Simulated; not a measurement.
# FeBi3: the cost of one run

Computed with an electronic-structure code (DFT PBE, scalar-relativistic, plane waves, PAW, unless a step's input says otherwise).

## 1. The structure to begin with

It takes space group Pm-3n (No. 223, cubic). The conventional cell has a = 5.980 Å, b = 5.980 Å, c = 5.980 Å, α = 90.00°, β = 90.00°, γ = 90.00°. Fe (site symmetry m-3) is surrounded by 12 Bi at 3.34 Å. Bi (site symmetry -4m2) is surrounded by 2 Bi at 2.99 Å and 4 Fe at 3.34 Å.

Structure file:

```cif
data_structure
_symmetry_space_group_name_H-M 'P 1'
_symmetry_Int_Tables_number 1
_cell_length_a 5.9800
_cell_length_b 5.9800
_cell_length_c 5.9800
_cell_angle_alpha 90.000
_cell_angle_beta 90.000
_cell_angle_gamma 90.000
_cell_volume 213.85
loop_
_atom_site_label
_atom_site_type_symbol
_atom_site_fract_x
_atom_site_fract_y
_atom_site_fract_z
_atom_site_occupancy
Fe1 Fe 0.00000 0.00000 0.00000 1
Fe2 Fe 0.50000 0.50000 0.50000 1
Bi1 Bi 0.00000 0.50000 0.25000 1
Bi2 Bi 0.00000 0.50000 0.75000 1
Bi3 Bi 0.25000 0.00000 0.50000 1
Bi4 Bi 0.75000 0.00000 0.50000 1
Bi5 Bi 0.50000 0.75000 0.00000 1
Bi6 Bi 0.50000 0.25000 0.00000 1
```

(A quick probe on a coarse mesh, which set the mesh and smearing, is not shown.)

## 3. The relaxation

File input.yaml:

```yaml
crystal:
  lattice:
    - [5.9800453367, 0.0, 0.0]
    - [0.0, 5.9800453367, 0.0]
    - [0.0, 0.0, 5.9800453367]
  atoms:
    - { symbol: Fe, position: [0.0, 0.0, 0.0], spin: 3.28 }
    - { symbol: Fe, position: [0.5, 0.5, 0.5], spin: 3.28 }
    - { symbol: Bi, position: [0.0, 0.5, 0.25] }
    - { symbol: Bi, position: [0.0, 0.5, 0.75] }
    - { symbol: Bi, position: [0.25, 0.0, 0.5] }
    - { symbol: Bi, position: [0.75, 0.0, 0.5] }
    - { symbol: Bi, position: [0.5, 0.75, 0.0] }
    - { symbol: Bi, position: [0.5, 0.25, 0.0] }
basis:
  ecutwfc: 420
kpoints:
  mp_grid: { grid: [6, 6, 6] }
hamiltonian:
  xc: pbe
scf:
  occupations: { method: gaussian, width: 0.1 }
output:
  forces: true
  stress: true
  eigenvalues: true
  populations: true
magnetization:
  spin_polarized: true
relax:
  adjacent_minimum: "off"
  f_tol: 0.01
  max_steps: 80
  cell: { stress_tol: 0.05 }
```

Command:

```bash
$ dft run input.yaml --threads 1 --pin off --max-ram 2560MiB --backend cpu --events-out ev --progress --plain --runs-dir out
```

What time and memory should one allow on 1 thread of Arm Neoverse V1, shared host?

About 4.5 min, with a peak of 0.84 GiB.
